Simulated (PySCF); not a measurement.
# C2H7GePSi: core binding energies at several levels of theory

How much do the core binding energies of C2H7GePSi (`P[SiH2]C#[C][GeH3]`) depend on the level of theory, and what does each level cost?

Programs: PySCF 2.14.0, with density-fitted response routines of our own. Each step states its level of theory. These are calculated values for one molecule in the gas phase, unless marked as measured. Atoms are numbered from 0 throughout.

## Step 1: The starting structure

12 atoms, charge 0, multiplicity 1; geometry from: GFN2-xTB. The atoms were then displaced at random by about 0.01 Å, so the start is not that level's minimum.

Bonds of the start (Å): P0–Si1 2.23, Si1–C2 1.84, C2–C3 1.27, C3–Ge4 1.86, P0–H5 1.36, P0–H6 1.40, Si1–H7 1.45, Si1–H8 1.45, Ge4–H9 1.50, Ge4–H10 1.51, Ge4–H11 1.48.

## Step 2: Geometry optimisation at PBE0-D3(BJ)/def2-SVP

Job settings and geometry (Å):

```
{"job": {"xc": "PBE0", "basis": "def2-SVP", "d3": "d3bj", "grid": 1, "shake": 0.01, "kind": "geom"}, "charge": 0, "multiplicity": 1}
P     -3.101950     0.501290     0.722660
Si    -1.878340    -0.649410    -0.736820
C     -0.082590    -0.375340    -0.454800
C      1.137520    -0.149570    -0.204850
Ge     2.931580     0.173760     0.142680
H     -2.375370     0.201910     1.829770
H     -2.431170     1.715000     0.540820
H     -2.152220    -2.061500    -0.541300
H     -2.202970    -0.176400    -2.066850
H      3.542580    -1.053440     0.739540
H      3.032660     1.301600     1.136330
H      3.619950     0.543830    -1.116210
```

Run with:

```bash
$ OMP_NUM_THREADS=1 python probes_run.py task.json out
```

One launch serves the whole session: the jobs run in the order shown.

Standard output:

```text
step   0  E = -2787.07650748  max force = 0.088329
step   1  E = -2787.08556510  max force = 0.010693
step   2  E = -2787.08613565  max force = 0.005058
step   3  E = -2787.08674745  max force = 0.004299
step   4  E = -2787.08695005  max force = 0.002671
step   5  E = -2787.08703460  max force = 0.000784
step   6  E = -2787.08704810  max force = 0.000411
optimisation converged
```

It took 46 s on 1 thread of Arm Neoverse V2, shared host; peak memory 0.54 GiB.

The steps of the relaxation:

| step | energy from step 0 (eV) | largest force component (eV/Å) |
| --- | --- | --- |
| 0 | 0.0000 | 4.5421 |
| 1 | -0.2465 | 0.5499 |
| 2 | -0.2620 | 0.2601 |
| 3 | -0.2786 | 0.2211 |
| 4 | -0.2842 | 0.1373 |
| 5 | -0.2865 | 0.0403 |
| 6 | -0.2868 | 0.0211 |

Distances of close pairs at the start and the end, largest changes first:

| bond | before (Å) | after (Å) | change (Å) |
| --- | --- | --- | --- |
| P0–H5 | 1.358 | 1.429 | +0.072 |
| Ge4–H11 | 1.482 | 1.535 | +0.054 |
| C3–Ge4 | 1.856 | 1.903 | +0.047 |
| Si1–H8 | 1.448 | 1.492 | +0.043 |
| C2–C3 | 1.266 | 1.225 | -0.041 |
| Si1–H7 | 1.452 | 1.492 | +0.040 |
| Ge4–H9 | 1.495 | 1.535 | +0.040 |
| P0–Si1 | 2.225 | 2.264 | +0.039 |

The final coordinates are the input of the step that follows.

| at the end point | value |
| --- | --- |
| point group (found at 0.08 Å tolerance) | C1 |
| rotational constants (GHz, main isotopes) | 6.221, 0.464, 0.438 |
| dipole moment (D) | 1.36 |

## Step 3: Core holes by ΔSCF: SCAN, X2C

Job settings and geometry (Å):

```
{"job": {"kind": "xps"}, "charge": 0, "multiplicity": 1}
P     -3.137997     0.610491     0.760941
Si    -1.887858    -0.594855    -0.691719
C     -0.089675    -0.361527    -0.422279
C      1.101418    -0.172752    -0.207506
Ge     2.954299     0.117942     0.114941
H     -2.361085     0.197869     1.887665
H     -2.369368     1.797145     0.553390
H     -2.230701    -2.036838    -0.522187
H     -2.238481    -0.166997    -2.077156
H      3.557040    -1.162659     0.709405
H      3.103510     1.284301     1.102492
H      3.637786     0.458777    -1.216882
```

With the program's defaults for keys left out, this is: delta-SCF UKS SCAN, pcX-2 on the ionised atom, pcseg-1 elsewhere, spin-free X2C.

Standard output:

```text
ground state, core basis on atom 0 (P), 168 functions
  cycle   1  E = -2806.49163385  |g| = 4.18e-01
  cycle   2  E = -2806.44314576  |g| = 5.52e-01
  cycle   3  E = -2806.53780139  |g| = 1.00e-01
  cycle   4  E = -2806.53831477  |g| = 1.00e-01
  cycle   5  E = -2806.54089885  |g| = 2.25e-02
  cycle   6  E = -2806.54106063  |g| = 4.09e-03
  cycle   7  E = -2806.54106378  |g| = 7.81e-04
  cycle   8  E = -2806.54106482  |g| = 3.19e-04
  E(ground) = -2806.69794077 Eh
hole in P 1s of atom 0
  cycle   1  E = -2726.37945931  |g| = 4.72e+00
  cycle   2  E = -2722.47514094  |g| = 2.90e+00
  cycle   3  E = -2705.09602816  |g| = 3.10e+00
  cycle   4  E = -2727.20802695  |g| = 6.86e-01
  cycle   5  E = -2726.85158738  |g| = 1.09e+00
  cycle   6  E = -2727.50394946  |g| = 2.29e-01
  cycle   7  E = -2727.52646065  |g| = 1.32e-01
  cycle   8  E = -2727.53598743  |g| = 1.60e-02
  cycle   9  E = -2727.53617364  |g| = 6.00e-03
  cycle  10  E = -2727.53619429  |g| = 1.55e-03
  cycle  11  E = -2727.53619650  |g| = 4.01e-04
  E(ion) = -2727.69374418 Eh   <S^2> = 0.7519   hole on atom = 1.000   binding energy = 2149.814 eV
hole in P 2p of atom 0
  cycle   1  E = -2801.11699349  |g| = 1.38e+00
  cycle   2  E = -2797.68633404  |g| = 2.18e+00
  cycle   3  E = -2799.91051433  |g| = 1.37e+00
  cycle   4  E = -2801.48552973  |g| = 2.12e-01
  cycle   5  E = -2801.48712862  |g| = 2.16e-01
  cycle   6  E = -2801.49949679  |g| = 1.50e-01
  cycle   7  E = -2801.51205479  |g| = 3.20e-02
  cycle   8  E = -2801.51271507  |g| = 4.97e-03
  cycle   9  E = -2801.51272855  |g| = 1.95e-03
  cycle  10  E = -2801.51273171  |g| = 8.09e-04
  cycle  11  E = -2801.51273262  |g| = 3.63e-04
  E(ion) = -2801.68139173 Eh   <S^2> = 0.7539   hole on atom = 1.002   binding energy = 136.507 eV
  2p3/2 = 136.273 eV   2p1/2 = 137.164 eV
ground state, core basis on atom 1 (Si), 168 functions
  cycle   1  E = -2806.52093072  |g| = 2.88e-01
  cycle   2  E = -2806.52042472  |g| = 6.11e-02
  cycle   3  E = -2806.51776652  |g| = 1.11e-01
  cycle   4  E = -2806.52109271  |g| = 4.00e-02
  cycle   5  E = -2806.52153055  |g| = 5.99e-03
  cycle   6  E = -2806.52154103  |g| = 1.03e-03
  cycle   7  E = -2806.52154280  |g| = 1.48e-04
  E(ground) = -2806.66769134 Eh
hole in Si 1s of atom 1
  cycle   1  E = -2737.57311693  |g| = 4.35e+00
  cycle   2  E = -2737.03000058  |g| = 2.38e+00
  cycle   3  E = -2737.10837741  |g| = 1.48e+00
  cycle   4  E = -2738.29371931  |g| = 7.84e-01
  cycle   5  E = -2738.58573210  |g| = 3.18e-01
  cycle   6  E = -2738.64199401  |g| = 6.56e-02
  cycle   7  E = -2738.64508723  |g| = 2.09e-02
  cycle   8  E = -2738.64537619  |g| = 9.21e-03
  cycle   9  E = -2738.64543732  |g| = 2.74e-03
  cycle  10  E = -2738.64544145  |g| = 6.75e-04
  cycle  11  E = -2738.64544069  |g| = 2.72e-04
  E(ion) = -2738.80013474 Eh   <S^2> = 0.7525   hole on atom = 1.000   binding energy = 1846.770 eV
hole in Si 2p of atom 1
  cycle   1  E = -2802.23317008  |g| = 1.24e+00
  cycle   2  E = -2801.61595682  |g| = 1.41e+00
  cycle   3  E = -2802.19988703  |g| = 7.79e-01
  cycle   4  E = -2802.52242453  |g| = 3.00e-01
  cycle   5  E = -2802.56475518  |g| = 1.02e-01
  cycle   6  E = -2802.57142866  |g| = 1.96e-02
  cycle   7  E = -2802.57170916  |g| = 4.84e-03
  cycle   8  E = -2802.57172143  |g| = 2.19e-03
  cycle   9  E = -2802.57172665  |g| = 7.84e-04
  cycle  10  E = -2802.57172534  |g| = 3.27e-04
  E(ion) = -2802.72925979 Eh   <S^2> = 0.7521   hole on atom = 1.003   binding energy = 107.170 eV
  2p3/2 = 106.952 eV   2p1/2 = 107.575 eV
ground state, core basis on atom 2 (C), 157 functions
  cycle   1  E = -2806.43136817  |g| = 6.20e-02
  cycle   2  E = -2806.43085825  |g| = 5.24e-02
  cycle   3  E = -2806.43048583  |g| = 6.40e-02
  cycle   4  E = -2806.43153499  |g| = 1.16e-02
  cycle   5  E = -2806.43158671  |g| = 1.07e-03
  cycle   6  E = -2806.43158642  |g| = 2.45e-04
  E(ground) = -2806.61951020 Eh
hole in C 1s of atom 2
  cycle   1  E = -2795.18663701  |g| = 1.51e+00
  cycle   2  E = -2792.54470534  |g| = 2.45e+00
  cycle   3  E = -2795.48991604  |g| = 6.08e-01
  cycle   4  E = -2795.32871759  |g| = 8.41e-01
  cycle   5  E = -2795.76594518  |g| = 1.73e-01
  cycle   6  E = -2795.77883604  |g| = 9.16e-02
  cycle   7  E = -2795.78341068  |g| = 2.42e-02
  cycle   8  E = -2795.78409277  |g| = 9.91e-03
  cycle   9  E = -2795.78435358  |g| = 6.55e-03
  cycle  10  E = -2795.78453037  |g| = 3.50e-03
  cycle  11  E = -2795.78456683  |g| = 1.68e-03
  cycle  12  E = -2795.78457192  |g| = 8.59e-04
  cycle  13  E = -2795.78457261  |g| = 4.37e-04
  E(ion) = -2795.97133176 Eh   <S^2> = 0.8580   hole on atom = 1.000   binding energy = 289.752 eV
ground state, core basis on atom 3 (C), 157 functions
  cycle   1  E = -2806.43221210  |g| = 6.46e-02
  cycle   2  E = -2806.43001481  |g| = 9.61e-02
  cycle   3  E = -2806.43170737  |g| = 5.34e-02
  cycle   4  E = -2806.43247717  |g| = 4.79e-03
  cycle   5  E = -2806.43248332  |g| = 1.03e-03
  cycle   6  E = -2806.43248364  |g| = 2.27e-04
  E(ground) = -2806.62031437 Eh
hole in C 1s of atom 3
  cycle   1  E = -2795.17789931  |g| = 1.51e+00
  cycle   2  E = -2790.78131150  |g| = 2.70e+00
  cycle   3  E = -2795.28794569  |g| = 7.92e-01
  cycle   4  E = -2795.51274667  |g| = 7.23e-01
  cycle   5  E = -2795.72258208  |g| = 3.39e-01
  cycle   6  E = -2795.77914425  |g| = 5.28e-02
  cycle   7  E = -2795.78107342  |g| = 2.04e-02
  cycle   8  E = -2795.78157796  |g| = 1.09e-02
  cycle   9  E = -2795.78176374  |g| = 7.01e-03
  cycle  10  E = -2795.78192323  |g| = 3.58e-03
  cycle  11  E = -2795.78196381  |g| = 1.65e-03
  cycle  12  E = -2795.78196651  |g| = 6.57e-04
  cycle  13  E = -2795.78196698  |g| = 2.32e-04
  E(ion) = -2795.96845405 Eh   <S^2> = 0.8559   hole on atom = 1.000   binding energy = 289.852 eV
```

Wall time 29 s (1 thread of Arm Neoverse V2, shared host); peak memory 0.54 GiB.

Binding energies by hole, beside the orbital energy of the ground state; the difference holds orbital relaxation and, for a density functional, its self-interaction error:

| hole | stands for | environment | ΔSCF (eV; 2p as the shell's mean) | −ε (eV) | ⟨S²⟩ |
| --- | --- | --- | --- | --- | --- |
| P1s on P0 | P0 | phosphorus bonded to Si, 2 H | 2149.81 | 2092.8 | 0.752 |
| P2p on P0 | P0 | phosphorus bonded to Si, 2 H | 136.57 | 125.8 | 0.754 |
| Si1s on Si1 | Si1 | silicon bonded to C, P, 2 H | 1846.77 | 1794.0 | 0.753 |
| Si2p on Si1 | Si1 | silicon bonded to C, P, 2 H | 107.16 | 96.8 | 0.752 |
| C1s on C2 | C2 | alkyne carbon | 289.75 (doubtful) | 273.6 | 0.858 |
| C1s on C3 | C3 | alkyne carbon | 289.85 (doubtful) | 273.9 | 0.856 |

Doubtful: the ion did not converge, its hole moved, or its ⟨S²⟩ is well above 0.75.

With the spin-orbit splitting: P0 2p3/2 136.27, 2p1/2 137.16 eV; Si1 2p3/2 106.95, 2p1/2 107.58 eV. The table gives each 2p level as the mean over the whole 2p shell (two parts 2p3/2, one part 2p1/2), which differs a little from the single hole in the log.

## Step 4: X-ray photoelectron lines: B3LYP, X2C

The job, as its differences from that of step 3:

```diff
@@ -1,2 +1,2 @@
-{"job": {"kind": "xps"}, "charge": 0, "multiplicity": 1}
+{"job": {"kind": "xps", "xc": "B3LYP"}, "charge": 0, "multiplicity": 1}
 P     -3.137997     0.610491     0.760941
```

Level: delta-SCF UKS B3LYP, pcX-2 on the ionised atom, pcseg-1 elsewhere, spin-free X2C.

Standard output:

```text
ground state, core basis on atom 0 (P), 168 functions
  cycle   1  E = -2806.65245934  |g| = 3.55e-01
  cycle   2  E = -2806.63748813  |g| = 4.08e-01
  cycle   3  E = -2806.68763482  |g| = 6.01e-02
  cycle   4  E = -2806.68795454  |g| = 5.47e-02
  cycle   5  E = -2806.68868725  |g| = 1.31e-02
  cycle   6  E = -2806.68873583  |g| = 2.78e-03
  cycle   7  E = -2806.68873986  |g| = 3.15e-04
  E(ground) = -2806.69220824 Eh
hole in P 1s of atom 0
  cycle   1  E = -2726.59937495  |g| = 4.76e+00
  cycle   2  E = -2724.90232273  |g| = 2.60e+00
  cycle   3  E = -2714.40548514  |g| = 2.84e+00
  cycle   4  E = -2727.50548822  |g| = 5.76e-01
  cycle   5  E = -2727.47043668  |g| = 7.25e-01
  cycle   6  E = -2727.71921147  |g| = 2.31e-01
  cycle   7  E = -2727.74456505  |g| = 8.36e-02
  cycle   8  E = -2727.74830229  |g| = 1.50e-02
  cycle   9  E = -2727.74843999  |g| = 4.48e-03
  cycle  10  E = -2727.74845415  |g| = 9.98e-04
  cycle  11  E = -2727.74845418  |g| = 2.03e-04
  E(ion) = -2727.75190172 Eh   <S^2> = 0.7518   hole on atom = 1.000   binding energy = 2148.075 eV
hole in P 2p of atom 0
  cycle   1  E = -2801.29107343  |g| = 1.37e+00
  cycle   2  E = -2799.99327617  |g| = 1.66e+00
  cycle   3  E = -2801.42304080  |g| = 5.73e-01
  cycle   4  E = -2801.64905555  |g| = 2.29e-01
  cycle   5  E = -2801.64743934  |g| = 2.41e-01
  cycle   6  E = -2801.67667300  |g| = 5.03e-02
  cycle   7  E = -2801.67821754  |g| = 8.38e-03
  cycle   8  E = -2801.67826411  |g| = 1.62e-03
  cycle   9  E = -2801.67826478  |g| = 6.17e-04
  cycle  10  E = -2801.67826665  |g| = 1.58e-04
  E(ion) = -2801.68169787 Eh   <S^2> = 0.7524   hole on atom = 1.002   binding energy = 136.343 eV
  2p3/2 = 136.108 eV   2p1/2 = 136.993 eV
ground state, core basis on atom 1 (Si), 168 functions
  cycle   1  E = -2806.66022365  |g| = 1.64e-01
  cycle   2  E = -2806.66017989  |g| = 4.06e-02
  cycle   3  E = -2806.65957295  |g| = 5.78e-02
  cycle   4  E = -2806.66036446  |g| = 1.90e-02
  cycle   5  E = -2806.66044871  |g| = 1.75e-03
  cycle   6  E = -2806.66044816  |g| = 2.27e-04
  E(ground) = -2806.66433991 Eh
hole in Si 1s of atom 1
  cycle   1  E = -2737.75180167  |g| = 4.39e+00
  cycle   2  E = -2737.71026728  |g| = 2.17e+00
  cycle   3  E = -2737.98249664  |g| = 1.18e+00
  cycle   4  E = -2738.60277322  |g| = 6.62e-01
  cycle   5  E = -2738.81936002  |g| = 2.09e-01
  cycle   6  E = -2738.84316630  |g| = 2.99e-02
  cycle   7  E = -2738.84376241  |g| = 7.91e-03
  cycle   8  E = -2738.84380253  |g| = 2.54e-03
  cycle   9  E = -2738.84380500  |g| = 5.83e-04
  cycle  10  E = -2738.84380537  |g| = 1.96e-04
  E(ion) = -2738.84765739 Eh   <S^2> = 0.7519   hole on atom = 1.000   binding energy = 1845.386 eV
hole in Si 2p of atom 1
  cycle   1  E = -2802.38220653  |g| = 1.23e+00
  cycle   2  E = -2802.09620982  |g| = 1.21e+00
  cycle   3  E = -2802.52545893  |g| = 5.94e-01
  cycle   4  E = -2802.70155915  |g| = 2.12e-01
  cycle   5  E = -2802.72246461  |g| = 6.18e-02
  cycle   6  E = -2802.72476807  |g| = 1.01e-02
  cycle   7  E = -2802.72483421  |g| = 2.73e-03
  cycle   8  E = -2802.72483986  |g| = 8.40e-04
  cycle   9  E = -2802.72484030  |g| = 2.68e-04
  E(ion) = -2802.72868715 Eh   <S^2> = 0.7523   hole on atom = 1.002   binding energy = 107.095 eV
  2p3/2 = 106.904 eV   2p1/2 = 107.523 eV
ground state, core basis on atom 2 (C), 157 functions
  cycle   1  E = -2806.59762772  |g| = 4.65e-02
  cycle   2  E = -2806.59717761  |g| = 4.68e-02
  cycle   3  E = -2806.59743692  |g| = 3.67e-02
  cycle   4  E = -2806.59776602  |g| = 7.16e-03
  cycle   5  E = -2806.59778267  |g| = 6.89e-04
  cycle   6  E = -2806.59778126  |g| = 1.04e-04
  E(ground) = -2806.60142140 Eh
hole in C 1s of atom 2
  cycle   1  E = -2795.35905755  |g| = 1.52e+00
  cycle   2  E = -2793.83510706  |g| = 2.18e+00
  cycle   3  E = -2795.83511189  |g| = 4.19e-01
  cycle   4  E = -2795.91454140  |g| = 2.12e-01
  cycle   5  E = -2795.94340537  |g| = 5.36e-02
  cycle   6  E = -2795.94518754  |g| = 2.34e-02
  cycle   7  E = -2795.94547088  |g| = 7.36e-03
  cycle   8  E = -2795.94555411  |g| = 3.03e-03
  cycle   9  E = -2795.94558867  |g| = 1.80e-03
  cycle  10  E = -2795.94559707  |g| = 4.16e-04
  E(ion) = -2795.94927746 Eh   <S^2> = 0.7842   hole on atom = 1.000   binding energy = 289.860 eV
ground state, core basis on atom 3 (C), 157 functions
  cycle   1  E = -2806.59825338  |g| = 4.88e-02
  cycle   2  E = -2806.59721290  |g| = 6.95e-02
  cycle   3  E = -2806.59822399  |g| = 2.92e-02
  cycle   4  E = -2806.59844713  |g| = 2.87e-03
  cycle   5  E = -2806.59844382  |g| = 3.10e-04
  E(ground) = -2806.60214874 Eh
hole in C 1s of atom 3
  cycle   1  E = -2795.34971947  |g| = 1.52e+00
  cycle   2  E = -2793.04654636  |g| = 2.38e+00
  cycle   3  E = -2795.76480474  |g| = 4.78e-01
  cycle   4  E = -2795.83705258  |g| = 3.70e-01
  cycle   5  E = -2795.92404328  |g| = 1.96e-01
  cycle   6  E = -2795.94180522  |g| = 3.67e-02
  cycle   7  E = -2795.94257947  |g| = 1.17e-02
  cycle   8  E = -2795.94271268  |g| = 3.52e-03
  cycle   9  E = -2795.94273925  |g| = 2.28e-03
  cycle  10  E = -2795.94276148  |g| = 6.92e-04
  cycle  11  E = -2795.94276215  |g| = 2.15e-04
  E(ion) = -2795.94644631 Eh   <S^2> = 0.7873   hole on atom = 1.000   binding energy = 289.956 eV
```

Wall time 50 s (1 thread of Arm Neoverse V2, shared host); peak memory 0.76 GiB.

The holes in one table. −ε is the ground-state orbital energy:

| hole | stands for | environment | ΔSCF (eV; 2p as the shell's mean) | −ε (eV) | ⟨S²⟩ |
| --- | --- | --- | --- | --- | --- |
| P1s on P0 | P0 | phosphorus bonded to Si, 2 H | 2148.08 | 2102.2 | 0.752 |
| P2p on P0 | P0 | phosphorus bonded to Si, 2 H | 136.40 | 128.0 | 0.752 |
| Si1s on Si1 | Si1 | silicon bonded to C, P, 2 H | 1845.39 | 1803.5 | 0.752 |
| Si2p on Si1 | Si1 | silicon bonded to C, P, 2 H | 107.11 | 99.3 | 0.752 |
| C1s on C2 | C2 | alkyne carbon | 289.86 | 276.9 | 0.784 |
| C1s on C3 | C3 | alkyne carbon | 289.96 | 277.2 | 0.787 |

With the spin-orbit splitting: P0 2p3/2 136.11, 2p1/2 136.99 eV; Si1 2p3/2 106.90, 2p1/2 107.52 eV. The table gives each 2p level as the mean over the whole 2p shell (two parts 2p3/2, one part 2p1/2), which differs a little from the single hole in the log.

(Part 1 of 4 ends here.)
